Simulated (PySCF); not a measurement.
# C6H10O: runs on many settings

Which settings matter for C6H10O (`C=C1C[C@@H]1OCC`), and how do bad ones show?

Programs: PySCF 2.14.0, with density-fitted response routines of our own. Each step states its level of theory. These are calculated values for one molecule in the gas phase, unless marked as measured. Atoms count from 0, in the outputs and in this text.

**1. The molecule as given**

17 atoms, charge 0, multiplicity 1; geometry from: GFN2-xTB.

Bonds of the start (Å): C0–C1 1.31, C1–C2 1.47, C2–C3 1.51, C3–O4 1.39, O4–C5 1.42, C5–C6 1.52, C3–C1 1.47, C0–H7 1.08, C0–H8 1.08, C2–H9 1.08, C2–H10 1.08, C3–H11 1.09, C5–H12 1.10, C5–H13 1.10, C6–H14 1.09, C6–H15 1.09, C6–H16 1.09.

**2. Nuclear shieldings: PW91/pcSseg-0**

The job: settings as JSON, then the geometry in Å.

```
{"job": {"kind": "nmr", "xc": "PW91", "basis": "pcSseg-0", "pop": false}, "charge": 0, "multiplicity": 1}
C     -0.130044    -0.147385    -2.403743
C      0.714424    -0.143662    -1.404682
C      1.948553    -0.665580    -0.808282
C      1.088489     0.332245    -0.061435
O      0.411070    -0.123388     1.068466
C     -0.842935     0.502067     1.266495
C     -1.466119    -0.067405     2.530311
H      0.038195    -0.747858    -3.284186
H     -1.026634     0.452007    -2.394951
H      1.941465    -1.683572    -0.446606
H      2.905901    -0.337748    -1.186558
H      1.450944     1.358714     0.032039
H     -0.703443     1.590684     1.362831
H     -1.493403     0.318277     0.398695
H     -1.628826    -1.135169     2.412694
H     -0.798201     0.089761     3.372931
H     -2.416433     0.420041     2.729351
```

Method: GIAO PW91/pcSseg-0 NMR shielding, non-relativistic, gas phase.

Run with:

```sh
> OMP_NUM_THREADS=1 python probes_run.py task.json out
```

The driver reads the jobs from task.json and runs them one after another.

The log of the run:

```text
coarse grid: 13808 points
cycle   1  E = -308.9428854650  dE =  7.412e-01  |g| = 6.500e-01  |ddm| = 4.218e+00
cycle   2  E = -308.7376849426  dE =  2.052e-01  |g| = 1.200e+00  |ddm| = 2.708e+00
cycle   3  E = -309.0310997932  dE = -2.934e-01  |g| = 1.809e-01  |ddm| = 1.940e+00
cycle   4  E = -309.0382082716  dE = -7.108e-03  |g| = 3.763e-02  |ddm| = 2.820e-01
cycle   5  E = -309.0384955796  dE = -2.873e-04  |g| = 1.428e-02  |ddm| = 6.033e-02
cycle   6  E = -309.0385442267  dE = -4.865e-05  |g| = 3.923e-03  |ddm| = 2.539e-02
cycle   7  E = -309.0385473662  dE = -3.140e-06  |g| = 2.128e-03  |ddm| = 8.144e-03
final grid: 132176 points
cycle   8  E = -308.9716610944  dE = -2.235e-05  |g| = 1.015e-02  |ddm| = 3.994e-02
cycle   9  E = -308.9715886982  dE =  7.240e-05  |g| = 1.961e-02  |ddm| = 3.289e-02
cycle  10  E = -308.9716834626  dE = -9.476e-05  |g| = 3.795e-03  |ddm| = 2.385e-02
cycle  11  E = -308.9716873048  dE = -3.842e-06  |g| = 4.663e-04  |ddm| = 3.990e-03
cycle  12  E = -308.9716873456  dE = -4.076e-08  |g| = 1.587e-04  |ddm| = 7.303e-04
cycle  13  E = -308.9716873508  dE = -5.179e-09  |g| = 3.804e-05  |ddm| = 2.573e-04
cycle  14  E = -308.9716873511  dE = -3.558e-10  |g| = 5.547e-06  |ddm| = 6.058e-05
converged SCF energy = -308.9716873511

GIAO shielding tensors (ppm)
atom      isotropic    diamagn.    paramagn.     s11        s22        s33       span
  0 C       73.569     254.848    -181.278    -22.697     72.927    170.478    193.175
  1 C       48.145     274.578    -226.433    -39.237    -15.172    198.844    238.081
  2 C      171.994     257.639     -85.645    146.504    162.243    207.234     60.731
  3 C      129.355     242.334    -112.979     83.825    101.017    203.223    119.398
  4 O      274.386     397.092    -122.706    232.181    277.181    313.796     81.615
  5 C      116.030     246.356    -130.326     81.161     97.431    169.498     88.337
  6 C      170.028     246.234     -76.206    152.560    168.376    189.150     36.590
  7 H       27.325      28.394      -1.068     25.367     26.091     30.517      5.150
  8 H       27.092      32.077      -4.985     24.760     25.815     30.701      5.941
  9 H       31.317      30.880       0.436     26.813     29.311     37.826     11.013
 10 H       31.252      31.509      -0.257     26.698     27.466     39.592     12.894
 11 H       29.514      29.926      -0.411     24.624     28.130     35.788     11.164
 12 H       29.390      31.588      -2.199     25.513     28.886     33.771      8.258
 13 H       29.313      32.426      -3.112     24.280     30.635     33.025      8.744
 14 H       31.500      29.103       2.397     27.569     30.136     36.794      9.225
 15 H       31.431      28.907       2.525     27.544     29.817     36.932      9.388
 16 H       32.073      28.961       3.112     28.070     29.478     38.670     10.600
```

It took 14 s on 1 thread of Arm Neoverse V2, shared host; peak memory 0.46 GiB.

Shifts follow as δ = σ(reference) − σ, with reference shieldings (ppm) from runs at the same level and on the same kind of geometry: 1H TMS 33.12, 13C TMS 190.2, 17O H2O 336.2. The references are single molecules in the gas phase, so shifts against H2O, NH3, PH3, H3PO4 or CFCl3 are not on the usual liquid scales and can be off by tens of ppm. Atoms listed in one row are averaged.

```
        atoms                               environment  σ (ppm)  δ (ppm)
           C1           fully substituted alkene carbon     48.1    142.0
           C0                      terminal =CH2 carbon     73.6    116.6
           C5                       sp3 CH2 bonded to O    116.0     74.2
           C3                three-membered-ring carbon    129.4     60.8
           C6                             methyl carbon    170.0     20.2
           C2                three-membered-ring carbon    172.0     18.2
           H8        hydrogen on a terminal =CH2 carbon    27.09     6.03
           H7        hydrogen on a terminal =CH2 carbon    27.33     5.80
          H13        hydrogen on an sp3 CH2 bonded to O    29.31     3.81
          H12        hydrogen on an sp3 CH2 bonded to O    29.39     3.73
          H11  hydrogen on a three-membered-ring carbon    29.51     3.61
          H10  hydrogen on a three-membered-ring carbon    31.25     1.87
           H9  hydrogen on a three-membered-ring carbon    31.32     1.81
H14, H15, H16               hydrogen on a methyl carbon    31.67     1.46
           O4                              ether oxygen    274.4     61.8
```

Ring of atoms C1, C2, C3: NICS(0) -26.3, NICS(1) -8.2, NICS(1)zz -16.9 ppm (means of both faces; NICS(1) differs between them: -9.5 and -7.0).

The two faces differ (NICS(1)zz -20.6 and -13.2 ppm).

In rings of three or four atoms NICS is ruled by the nearby σ bonds, so it says little on aromaticity.

Orbitals, density, ELF and potential are computed afterwards from the orbital file.

Frontier orbitals at PW91/pcSseg-0, with the share of their density that lies nearest to each atom:

| orbital | energy (eV) | lies on |
| --- | --- | --- |
| HOMO | -5.55 | O4 60 %; C1 10 %; H11, H12, H13 about 6 % each |
| LUMO | -0.98 | C0, C1 about 30 % each; H7, H8 about 7 % each |

ELF in a plane through or near 9 of the atoms.

Ten even steps from ' ' (0.00) to '@' (1.00):
```
                                                        
                                                        
                                                        
                                                        
            --**==....                                  
          --@@@@@@++====::    --::      ::::            
          ++@@@@@@####**--..==####..  --@@@@**..        
          ..++%%**--==%%++==##%%%%--  **@@@@@@==        
            ..++##++++**==**==++##::..**@@@@%%--        
              ==##**--##++--####**++%%++::**--..        
              --**----##==....====--@@++::%%##==..      
          ..::++##%%##**::  ::@@@@##++++%%@@@@@@--      
        ..==**##..::**--..  ##@@@@%%::..##@@@@@@::      
        ::**%%%%==++%%**..  ==@@@@##    ..%%##--        
          ==**++**@@@@@@--    ++##--      ..            
            ....--%%@@@@==                              
                ..==##++                                
                                                        
                                                        
                                                        
```
The map spans 12.1 Å across and 9.7 Å up, centred on the molecule. Atoms in the plane (x, y in Å): C0 (-2.2, -1.4), C1 (-1.7, -0.2), C2 (-1.9, 1.2), O4 (0.5, 0.8), C6 (2.7, 0.0), H10 (-2.7, 1.8), H13 (1.0, -1.2), H15 (3.1, 1.0), H16 (3.4, -0.8).

On the surface of density 0.002 e/bohr³ the electrostatic potential runs from -1.78 V near O4 to 0.80 V near H10.

**3. Shielding tensors: PBE0/pcSseg-1**

The job, as its differences from that of step 2:

```diff
@@ -1,2 +1,2 @@
-{"job": {"kind": "nmr", "xc": "PW91", "basis": "pcSseg-0", "pop": false}, "charge": 0, "multiplicity": 1}
+{"job": {"kind": "nmr", "xc": "PBE0", "basis": "pcSseg-1", "pop": true, "grid": 3}, "charge": 0, "multiplicity": 1}
 C     -0.130044    -0.147385    -2.403743
```

Level: GIAO PBE0/pcSseg-1 NMR shielding, non-relativistic, gas phase.

The log of the run:

```text
coarse grid: 13808 points
cycle   1  E = -309.2659339463  dE =  9.904e-01  |g| = 5.822e-01  |ddm| = 3.644e+00
cycle   2  E = -309.2190336543  dE =  4.690e-02  |g| = 7.873e-01  |ddm| = 1.293e+00
cycle   3  E = -309.3360339353  dE = -1.170e-01  |g| = 9.870e-02  |ddm| = 8.405e-01
cycle   4  E = -309.3377604980  dE = -1.727e-03  |g| = 3.213e-02  |ddm| = 9.905e-02
cycle   5  E = -309.3379931334  dE = -2.326e-04  |g| = 6.589e-03  |ddm| = 3.476e-02
cycle   6  E = -309.3380018198  dE = -8.686e-06  |g| = 2.397e-03  |ddm| = 9.185e-03
final grid: 196872 points
cycle   7  E = -309.3912945157  dE = -2.969e-05  |g| = 1.216e-02  |ddm| = 3.200e-02
cycle   8  E = -309.3912640442  dE =  3.047e-05  |g| = 1.774e-02  |ddm| = 2.116e-02
cycle   9  E = -309.3913238689  dE = -5.982e-05  |g| = 1.646e-03  |ddm| = 1.345e-02
cycle  10  E = -309.3913244748  dE = -6.060e-07  |g| = 1.631e-04  |ddm| = 1.477e-03
cycle  11  E = -309.3913244766  dE = -1.707e-09  |g| = 1.434e-04  |ddm| = 2.865e-04
cycle  12  E = -309.3913244816  dE = -5.094e-09  |g| = 2.300e-05  |ddm| = 1.472e-04
cycle  13  E = -309.3913244818  dE = -1.087e-10  |g| = 8.172e-06  |ddm| = 2.456e-05
converged SCF energy = -309.3913244818

GIAO shielding tensors (ppm)
atom      isotropic    diamagn.    paramagn.     s11        s22        s33       span
  0 C       73.970     255.483    -181.513    -25.422     80.612    166.719    192.142
  1 C       43.152     264.667    -221.515    -50.062    -15.938    195.455    245.517
  2 C      171.927     257.362     -85.435    147.361    159.821    208.597     61.236
  3 C      130.447     242.315    -111.869     85.266    103.944    202.131    116.865
  4 O      269.093     398.840    -129.747    222.142    265.899    319.240     97.098
  5 C      116.442     247.313    -130.871     83.827    100.463    165.036     81.209
  6 C      168.987     246.746     -77.758    153.547    167.110    186.305     32.758
  7 H       25.829      28.375      -2.546     23.707     23.984     29.796      6.089
  8 H       25.611      32.778      -7.167     23.256     23.743     29.835      6.580
  9 H       30.315      31.989      -1.674     25.554     27.981     37.411     11.857
 10 H       30.337      30.668      -0.331     25.428     26.189     39.396     13.968
 11 H       27.983      30.510      -2.528     22.963     26.567     34.419     11.456
 12 H       28.086      31.782      -3.696     24.204     27.662     32.392      8.187
 13 H       28.005      33.863      -5.858     22.961     29.500     31.554      8.594
 14 H       30.376      29.964       0.412     26.392     28.907     35.829      9.437
 15 H       30.331      28.701       1.630     26.331     28.593     36.069      9.738
 16 H       30.772      27.890       2.882     26.826     27.873     37.616     10.790
```

Run time: 24 s. Hardware: 1 thread of Arm Neoverse V2, shared host; peak memory 0.78 GiB.

This run: δ C1 143.8, C0 113.0, C5 70.5, C3 56.5, H8 6.11, H7 5.89 ppm.

[end of part 1 of 2]
